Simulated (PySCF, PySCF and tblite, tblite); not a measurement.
**C₄H₅BrN₂O: a path driven as rotation about a bond, and NMR exchange**

How fast is rotation about a bond in C₄H₅BrN₂O (`CNc1conc1Br`), and when do the exchanging lines merge?

Programs: PySCF 2.14.0 with density-fitted response routines of our own, and tblite 0.8.0. All values are computed, except where a source is named. Atoms count from 0 throughout.

## Step 1: The starting structure

13 atoms, charge 0, multiplicity 1; geometry from: force field or distance geometry start.

Bonds of the start (Å): C0–H10 1.11, C0–H8 1.10, C0–H9 1.09, C0–N1 1.45, C2–C3 1.35, C2–C6 1.42, C3–H12 1.09, C3–O4 1.36, C6–Br7 1.88, N1–C2 1.37, N1–H11 1.01, N5–C6 1.33, O4–N5 1.39.

## Step 2: GFN2-xTB relaxation, start minimum

Job settings and geometry (Å):

```
{"job": {"xc": "GFN2-xTB", "basis": "xTB", "kind": "relax"}, "charge": 0, "multiplicity": 1}
C     -1.802100    -0.520000     0.498500
N     -0.916600     0.246400    -0.354200
C      0.449300     0.149300    -0.231200
C      1.180600    -0.792400     0.409500
O      2.504700    -0.527900     0.292700
N      2.661000     0.626600    -0.474400
C      1.425200     1.015500    -0.779700
Br     1.054900     2.546700    -1.800500
H     -1.710500    -0.212500     1.546700
H     -1.624100    -1.593500     0.424800
H     -2.847200    -0.341500     0.184400
H     -1.323100     1.087200    -0.733800
H      0.943600    -1.683500     0.999400
```

Started as:

```sh
$ OMP_NUM_THREADS=1 python ens_run.py task.json out
```

One launch serves the whole session.

The program printed:

```text
step      E/eV     max force
  0    -681.79044    1.740
  1    -681.87204    1.297
  2    -681.90030    0.428
  3    -681.90915    0.328
  4    -681.92271    0.307
  5    -681.92605    0.155
  6    -681.92804    0.148
  7    -681.92969    0.113
  8    -681.93090    0.098
  9    -681.93161    0.074
 10    -681.93213    0.070
 11    -681.93263    0.085
 12    -681.93316    0.088
 13    -681.93364    0.061
 14    -681.93399    0.045
 15    -681.93419    0.038
 16    -681.93431    0.031
 17    -681.93440    0.026
 18    -681.93449    0.024
 19    -681.93456    0.026
 20    -681.93461    0.016
 21    -681.93464    0.015
 22    -681.93467    0.015
 23    -681.93470    0.016
 24    -681.93472    0.014
 25    -681.93474    0.014
 26    -681.93477    0.014
 27    -681.93480    0.017
 28    -681.93484    0.018
 29    -681.93488    0.018
 30    -681.93493    0.016
 31    -681.93497    0.015
 32    -681.93501    0.018
 33    -681.93506    0.017
 34    -681.93510    0.016
 35    -681.93513    0.014
 36    -681.93516    0.014
 37    -681.93518    0.011
 38    -681.93520    0.011
 39    -681.93522    0.012
 40    -681.93525    0.016
 41    -681.93527    0.014
 42    -681.93529    0.009
 43    -681.93530    0.009
 44    -681.93531    0.009
 45    -681.93532    0.008
 46    -681.93532    0.006
 47    -681.93532    0.005
 48    -681.93533    0.004
 49    -681.93533    0.004
 50    -681.93533    0.003
 51    -681.93533    0.004
 52    -681.93534    0.005
 53    -681.93534    0.005
 54    -681.93534    0.004
 55    -681.93534    0.002
```

Hardware: 1 thread of Intel Xeon Platinum 8259CL at 2.50GHz, shared host.

Relaxing gained 0.145 eV and moved the atoms by 0.05 Å on average (rms).

## Step 3: Relaxed scan, rotation

Job settings and geometry (Å):

```
{"job": {"xc": "GFN2-xTB", "basis": "xTB", "coordinate": [["t", [3, 2, 1, 0], 0.25], ["t", [3, 2, 1, 11], 0.25], ["t", [6, 2, 1, 0], 0.25], ["t", [6, 2, 1, 11], 0.25]], "kind": "drive"}, "charge": 0, "multiplicity": 1}
C     -1.815669    -0.515138     0.486300
N     -0.936584     0.225654    -0.385720
C      0.414161     0.135202    -0.211068
C      1.190057    -0.794725     0.434743
O      2.497633    -0.505027     0.252949
N      2.613882     0.601282    -0.494468
C      1.403183     0.995859    -0.779165
Br     1.068505     2.522570    -1.796834
H     -1.738320    -0.202387     1.534707
H     -1.568652    -1.574519     0.420622
H     -2.840006    -0.374452     0.149557
H     -1.257313     1.147843    -0.647950
H      0.964735    -1.661676     1.018599
```

The program printed:

```text
point  coordinate     E/eV
  0     12.700     -681.91358
  1     27.400     -681.86475
  2     42.300     -681.79190
  3     57.400     -681.71593
  4     72.600     -681.65752
  5     87.700     -681.61290
  6    103.100     -681.60181
  7    118.500     -681.63363
  8    133.600     -681.69267
  9    148.500     -681.75604
 10    163.300     -681.80420
 11    178.100     -681.82872
```

Hardware: 1 thread of Intel Xeon Platinum 8259CL at 2.50GHz, shared host.

The highest point is number 6, 7.2 kcal/mol above the first.

## Step 4: Nudged elastic band, leg 1

Changed since step 3:

```diff
@@ -1,2 +1,2 @@
-{"job": {"xc": "GFN2-xTB", "basis": "xTB", "coordinate": [["t", [3, 2, 1, 0], 0.25], ["t", [3, 2, 1, 11], 0.25], ["t", [6, 2, 1, 0], 0.25], ["t", [6, 2, 1, 11], 0.25]], "kind": "drive"}, "charge": 0, "multiplicity": 1}
+{"job": {"xc": "GFN2-xTB", "basis": "xTB", "kind": "neb"}, "charge": 0, "multiplicity": 1}
 C     -1.815669    -0.515138     0.486300
```

The program printed:

```text
image   E - E0 / eV
  0       0.0000
  1       0.0679
  2       0.2115
  3       0.3208
  4       0.3170
  5       0.1761
  6       0.1038
```

The highest point is number 3, 7.4 kcal/mol above the first.

## Step 5: Saddle search, leg 1

Job settings and geometry (Å):

```
{"job": {"xc": "GFN2-xTB", "basis": "xTB", "kind": "saddle"}, "charge": 0, "multiplicity": 1}
C     -1.799065    -0.018649     0.527666
N     -0.907730    -0.530416    -0.508303
C      0.449850    -0.246139    -0.291017
C      1.453672    -1.139801    -0.040900
O      2.615723    -0.501555     0.122326
N      2.423685     0.825345    -0.012598
C      1.154170     1.001761    -0.257382
Br     0.465000     2.713873    -0.530002
H     -1.716071     1.062681     0.687477
H     -1.576079    -0.531157     1.463066
H     -2.822359    -0.246550     0.238439
H     -1.201118    -0.181127    -1.415678
H      1.460322    -2.208266     0.016905
```

The program printed:

```text
step      E/eV     max force
  0    -681.61455   0.0728
  1    -681.61254   0.1241
  2    -681.60500   0.2032
  3    -681.59848   0.2658
  4    -681.60008   0.2587
  5    -681.59843   0.1849
  6    -681.60217   0.0569
  7    -681.60249   0.0183
  8    -681.60254   0.0227
  9    -681.60255   0.0079
 10    -681.60255   0.0024
lowest wavenumbers (cm-1): -108.4 134.9 164.8 195.8 224.8 320.3
```

Hardware: 1 thread of Intel Xeon Platinum 8259CL at 2.50GHz, shared host.

Point group C1; 1 imaginary mode, 108i cm⁻¹, carried by C0, H9, H8, N1. Steps downhill from it reached both ends.

## Step 6: Saddle search, other pyramid

Job settings and geometry (Å):

```
{"job": {"xc": "GFN2-xTB", "basis": "xTB", "kind": "saddle"}, "charge": 0, "multiplicity": 1}
C     -1.198353    -1.460766    -1.563566
N     -0.900441    -0.565786    -0.453425
C      0.454311    -0.262565    -0.269228
C      1.475359    -1.163490    -0.125375
O      2.636329    -0.529315     0.052908
N      2.426962     0.800949     0.042435
C      1.149034     0.985897    -0.148553
Br     0.466874     2.717658    -0.271830
H     -0.854274    -2.490620    -1.419967
H     -0.737066    -1.057631    -2.464384
H     -2.278211    -1.469368    -1.700999
H     -1.325892    -0.904554     0.403610
H      1.489876    -2.233965    -0.142309
```

The program printed:

```text
step      E/eV     max force
  0    -681.53437   0.5357
  1    -681.57720   0.1870
  2    -681.58672   0.0945
  3    -681.58486   0.1696
  4    -681.58791   0.0503
  5    -681.58654   0.0300
  6    -681.58659   0.0066
  7    -681.58659   0.0010
lowest wavenumbers (cm-1): -115.6 116.5 160.5 201.2 212.8 324.1
```

Point group C1; 1 imaginary mode, 116i cm⁻¹, carried by C0, N1, H9, H8. Steps downhill from it reached both ends.

## Step 7: Shieldings, start: CAM-B3LYP/pcSseg-1

Job settings and geometry (Å):

```
{"job": {"kind": "nmr", "xc": "CAM-B3LYP", "basis": "pcSseg-1", "pop": false}, "charge": 0, "multiplicity": 1}
C     -1.815669    -0.515138     0.486300
N     -0.936584     0.225654    -0.385720
C      0.414161     0.135202    -0.211068
C      1.190057    -0.794725     0.434743
O      2.497633    -0.505027     0.252949
N      2.613882     0.601282    -0.494468
C      1.403183     0.995859    -0.779165
Br     1.068505     2.522570    -1.796834
H     -1.738320    -0.202387     1.534707
H     -1.568652    -1.574519     0.420622
H     -2.840006    -0.374452     0.149557
H     -1.257313     1.147843    -0.647950
H      0.964735    -1.661676     1.018599
```

The program printed:

```text
coarse grid: 55832 points
cycle   1  E = -2913.8360379279  dE =  5.669e-01  |g| = 8.714e-01  |ddm| = 3.685e+00
cycle   2  E = -2913.8113990839  dE =  2.464e-02  |g| = 7.673e-01  |ddm| = 9.615e-01
cycle   3  E = -2913.8917733329  dE = -8.037e-02  |g| = 2.907e-01  |ddm| = 6.676e-01
cycle   4  E = -2913.9075601782  dE = -1.579e-02  |g| = 5.887e-02  |ddm| = 2.090e-01
cycle   5  E = -2913.9080477237  dE = -4.875e-04  |g| = 1.653e-02  |ddm| = 5.216e-02
cycle   6  E = -2913.9081038840  dE = -5.616e-05  |g| = 5.610e-03  |ddm| = 1.599e-02
cycle   7  E = -2913.9081101816  dE = -6.298e-06  |g| = 1.498e-03  |ddm| = 6.259e-03
final grid: 117960 points
cycle   8  E = -2913.9080928699  dE =  1.223e-07  |g| = 1.827e-03  |ddm| = 3.381e-03
cycle   9  E = -2913.9080919236  dE =  9.463e-07  |g| = 2.893e-03  |ddm| = 3.596e-03
cycle  10  E = -2913.9080936231  dE = -1.700e-06  |g| = 1.277e-04  |ddm| = 2.175e-03
cycle  11  E = -2913.9080936264  dE = -3.308e-09  |g| = 7.021e-05  |ddm| = 1.354e-04
cycle  12  E = -2913.9080936278  dE = -1.421e-09  |g| = 3.164e-05  |ddm| = 1.266e-04
cycle  13  E = -2913.9080936280  dE = -2.137e-10  |g| = 6.582e-06  |ddm| = 3.171e-05
converged SCF energy = -2913.9080936280

GIAO shielding tensors (ppm)
atom      isotropic    diamagn.    paramagn.     s11        s22        s33       span
  0 C      151.534     243.794     -92.260    127.649    141.885    185.069     57.421
  1 N      217.809     323.765    -105.956    198.535    205.583    249.309     50.774
  2 C       41.259     252.163    -210.904    -27.770     29.862    121.686    149.457
  3 C       38.314     252.593    -214.279    -30.906     35.559    110.289    141.196
  4 O      -44.034     399.182    -443.216   -194.740   -112.106    174.745    369.485
  5 N     -157.106     319.266    -476.372   -401.933   -144.131     74.747    476.680
  6 C       28.697     247.892    -219.195    -69.948     70.498     85.542    155.490
  7 Br    2225.511    3120.628    -895.117   1633.628   2115.218   2927.687   1294.059
  8 H       29.003      29.240      -0.238     24.395     26.790     35.824     11.429
  9 H       28.999      29.805      -0.807     24.875     26.664     35.457     10.583
 10 H       28.644      27.957       0.687     23.660     26.819     35.453     11.794
 11 H       29.246      33.158      -3.912     17.812     32.320     37.606     19.794
 12 H       23.822      31.478      -7.656     21.224     23.192     27.050      5.826
```

Wall time 61 s (1 thread of Intel Xeon Platinum 8259CL at 2.50GHz, shared host); peak memory 1 GiB.

In short: HOMO -7.61 eV, LUMO 0.70 eV; dipole 4.47 D.

(Continued in part 2 of 2.)
